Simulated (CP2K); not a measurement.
**CH5AlBrN (SMILES [CH3][Al]([NH2])[Br]): MNDO**

Aim: the vertical ionisation energy of CH5AlBrN at MNDO, from 2 runs. 

Program for the calculation: CP2K 2026.2.

3 further runs of the same task are left out: 1 that didn't finish, 2 set aside as unsound or not needed.

### 1 The molecule

CH5AlBrN: 9 atoms, total charge 0, spin state singlet. SMILES: `[CH3][Al]([NH2])[Br]`. The shape is that of a PBE0-D4/def2-TZVP optimisation.

Bond lengths: C1–Al2 1.937 Å, Al2–N3 1.760 Å, Al2–Br4 2.268 Å, C1–H5 1.093 Å, C1–H6 1.093 Å, C1–H7 1.094 Å, N3–H8 1.007 Å, N3–H9 1.007 Å. Some angles: C1–Al2–N3 123.9°, C1–Al2–Br4 120.6°, N3–Al2–Br4 115.5°, Al2–C1–H5 110.8°, Al2–C1–H6 112.0°, Al2–C1–H7 110.7°, Al2–N3–H8 124.9°, Al2–N3–H9 124.5°, H5–C1–H6 108.1°, H5–C1–H7 106.9°.

### 2 A single-point energy at MNDO

The input, run.inp:

```
&GLOBAL
 PROJECT run
 RUN_TYPE ENERGY
 PRINT_LEVEL MEDIUM
&END GLOBAL
&FORCE_EVAL
 METHOD QS
 &DFT
  CHARGE 0
  MULTIPLICITY 1
  &QS
   METHOD MNDO
   EPS_DEFAULT 1.0E-10
   &SE
    &COULOMB
     CUTOFF [angstrom] 50
     RC_RANGE [angstrom] 0
    &END COULOMB
    &EXCHANGE
     CUTOFF [angstrom] 50
     RC_RANGE [angstrom] 0
    &END EXCHANGE
   &END SE
  &END QS
  &POISSON
   PERIODIC NONE
   POISSON_SOLVER ANALYTIC
  &END POISSON
  &SCF
   SCF_GUESS ATOMIC
   EPS_SCF 1.0E-07
   MAX_SCF 100
   ADDED_MOS 2
   &DIAGONALIZATION
    ALGORITHM STANDARD
   &END DIAGONALIZATION
   &MIXING
    METHOD DIRECT_P_MIXING
    ALPHA 0.4
   &END MIXING
  &END SCF
  &PRINT
   &MOMENTS
    PERIODIC F
    REFERENCE COM
    MAX_MOMENT 1
   &END MOMENTS
   &MO ON
    ENERGIES T
    OCCUPATION_NUMBERS T
    NDIGITS 6
    &EACH
     QS_SCF 0
    &END EACH
    ADD_LAST NUMERIC
   &END MO
   &HIRSHFELD OFF
   &END HIRSHFELD
  &END PRINT
 &END DFT
 &SUBSYS
  &CELL
   ABC [angstrom] 9.7 12.2 12
   PERIODIC NONE
  &END CELL
  &COORD
   UNIT bohr
   C     -0.2585145     2.5925153    -1.1744648
   Al    -0.1207535    -1.0047674    -0.5132496
   N      0.6213419    -2.3175601     2.4507858
   Br    -0.9320129    -3.8285851    -3.6331874
   H     -2.1138476     3.1341108    -1.9054109
   H      0.1141395     3.7068868     0.5234541
   H      1.1300562     3.1265519    -2.6091449
   H      1.0253654    -1.3129817     4.0152901
   H      0.7010884    -4.1838536     2.8134243
  &END COORD
  &TOPOLOGY
   &CENTER_COORDINATES
   &END CENTER_COORDINATES
  &END TOPOLOGY
 &END SUBSYS
&END FORCE_EVAL
```

On the command line:

```
$ OMP_NUM_THREADS=1 cp2k.psmp -i run.inp -o run.out
```

Standard output:

```text
CP2K| version string:                                       CP2K version 2026.2
[...]
 GLOBAL| Method name                                                        CP2K
[...]
 GLOBAL| Run type                                                         ENERGY
[...]
                             - Atoms:                                          9
[...]
                             - Spherical basis functions:                     21
[...]
 Number of electrons:                                                         24
[...]
     1 P_Mix/Diag. 0.40E+00    0.0     0.83531228       -24.2255053698 -2.42E+01
[...]
    18 DIIS/Diag.  0.55E-07    0.0     0.00000009       -29.5603098305 -1.88E-13
  *** SCF run converged in    18 steps ***
  Core-core repulsion energy [eV]:                           1182.06052827523399
  Core Hamiltonian energy [eV]:                             -1312.35126022481995
  Two-electron integral energy [eV]:                        -1348.17241153169971
  Electronic energy [eV]:                                   -1986.43746599066981
  Total energy [eV]:                                         -804.37693771543582
  Atomic reference energy [eV]:                               801.97748512588794
  Heat of formation [kcal/mol]:                               -55.33269559564254
[...]
 SE_DIPOLE| Moment [Debye]         -0.72283285      -1.34060517      -2.81283697
 SE_DIPOLE| Derivative [a.u.]       0.00000000       0.00000000       0.00000000
 ENERGY| Total FORCE_EVAL ( QS ) energy [hartree]            -29.560309830461993
[...]
```

Wall time 1.1 s (1 thread of Intel Xeon Platinum 8375C at 2.90GHz (Ice Lake), shared host); peak memory 0.19 GiB.

### 3 The doublet cation, same level

The input, job.inp:

```
&global
   project job
   run_type ENERGY
   print_level MEDIUM
&end
&force_eval
   method QS
   &dft
      charge 1
      multiplicity 2
      unrestricted_kohn_sham T
      &qs
         method MNDO
         eps_default 1.0E-10
         &se
            &coulomb
               cutoff [angstrom] 50
               rc_range [angstrom] 0
            &end
            &exchange
               cutoff [angstrom] 50
               rc_range [angstrom] 0
            &end
         &end
      &end
      ! cluster boundary conditions
      &poisson
         periodic NONE
         poisson_solver ANALYTIC
      &end
      ! self-consistent field
      &scf
         scf_guess ATOMIC
         eps_scf 1.0E-07
         max_scf 30
         &ot
            minimizer DIIS
            preconditioner FULL_ALL
         &end
         &outer_scf
            eps_scf 1.0E-07
            max_scf 10
         &end
      &end
      &print
         &moments
            periodic F
            reference COM
            max_moment 1
         &end
         &mo_cubes
            nlumo 5
            nhomo -1
            write_cube F
         &end
         &hirshfeld OFF
         &end
      &end
   &end
   &subsys
      &cell
         abc 9.7 12.2 12
         periodic NONE
      &end
      &coord
         UNIT bohr
         C     -0.2585145     2.5925153    -1.1744648
         Al    -0.1207535    -1.0047674    -0.5132496
         N      0.6213419    -2.3175601     2.4507858
         Br    -0.9320129    -3.8285851    -3.6331874
         H     -2.1138476     3.1341108    -1.9054109
         H      0.1141395     3.7068868     0.5234541
         H      1.1300562     3.1265519    -2.6091449
         H      1.0253654    -1.3129817     4.0152901
         H      0.7010884    -4.1838536     2.8134243
      &end
      &topology
         &center_coordinates
         &end
      &end
   &end
&end
```

On the command line:

```
$ OMP_NUM_THREADS=1 cp2k.psmp job.inp > job.out
```

Standard output:

```text
CP2K| version string:                                       CP2K version 2026.2
[...]
 GLOBAL| Method name                                                        CP2K
[...]
 GLOBAL| Run type                                                         ENERGY
[...]
                             - Atoms:                                          9
[...]
                             - Spherical basis functions:                     21
[...]
 Number of electrons:                                                         12
[...]
     1 OT DIIS     0.15E+00    0.0     0.23011722       -25.1214450490 -2.51E+01
[...]
    12 OT DIIS     0.15E+00    0.0     0.00000004       -29.2089712769 -3.70E-12
  *** SCF run converged in    12 steps ***
  Core-core repulsion energy [eV]:                           1182.06052827523399
  Core Hamiltonian energy [eV]:                             -1267.50734549529875
  Two-electron integral energy [eV]:                        -1418.73942449947481
  Electronic energy [eV]:                                   -1976.87705774503593
  Total energy [eV]:                                         -794.81652946980205
  Atomic reference energy [eV]:                               801.97748512588794
  Heat of formation [kcal/mol]:                               165.13557351293809
[...]
 SE_DIPOLE| Moment [Debye]         -2.78851815      -2.31446616     -10.92671912
 SE_DIPOLE| Derivative [a.u.]       0.00000000       0.00000000       0.00000000
 *** WARNING in qs_scf_post_se.F:140 :: Printing of MO cube files not ***
 *** implemented for Semi-Empirical method.                           ***
 ENERGY| Total FORCE_EVAL ( QS ) energy [hartree]            -29.208971276861369
[...]
```

Run time: 2 s. Hardware: 1 thread of Intel Xeon Platinum 8375C at 2.90GHz (Ice Lake), shared host; peak memory 0.19 GiB.

### 4 Summary of results

At MNDO:

| quantity | value |
| --- | --- |
| singlet CH5AlBrN: total energy | -29.56031 Eh |
| singlet CH5AlBrN: dipole moment | 3.20 D |
| singlet CH5AlBrN: HOMO energy | -10.47 eV |
| singlet CH5AlBrN: LUMO energy | -0.34 eV |
| singlet CH5AlBrN: HOMO–LUMO gap | 10.13 eV |
| singlet CH5AlBrN: heat of formation | -55.3 kcal/mol |
| doublet cation: total energy | -29.20897 Eh |
| doublet cation: heat of formation | 165.1 kcal/mol |
| vertical ionisation energy (to the doublet cation) | 9.560 eV |

What this shows: Removing an electron at fixed nuclei costs 9.56 eV (220 kcal/mol).
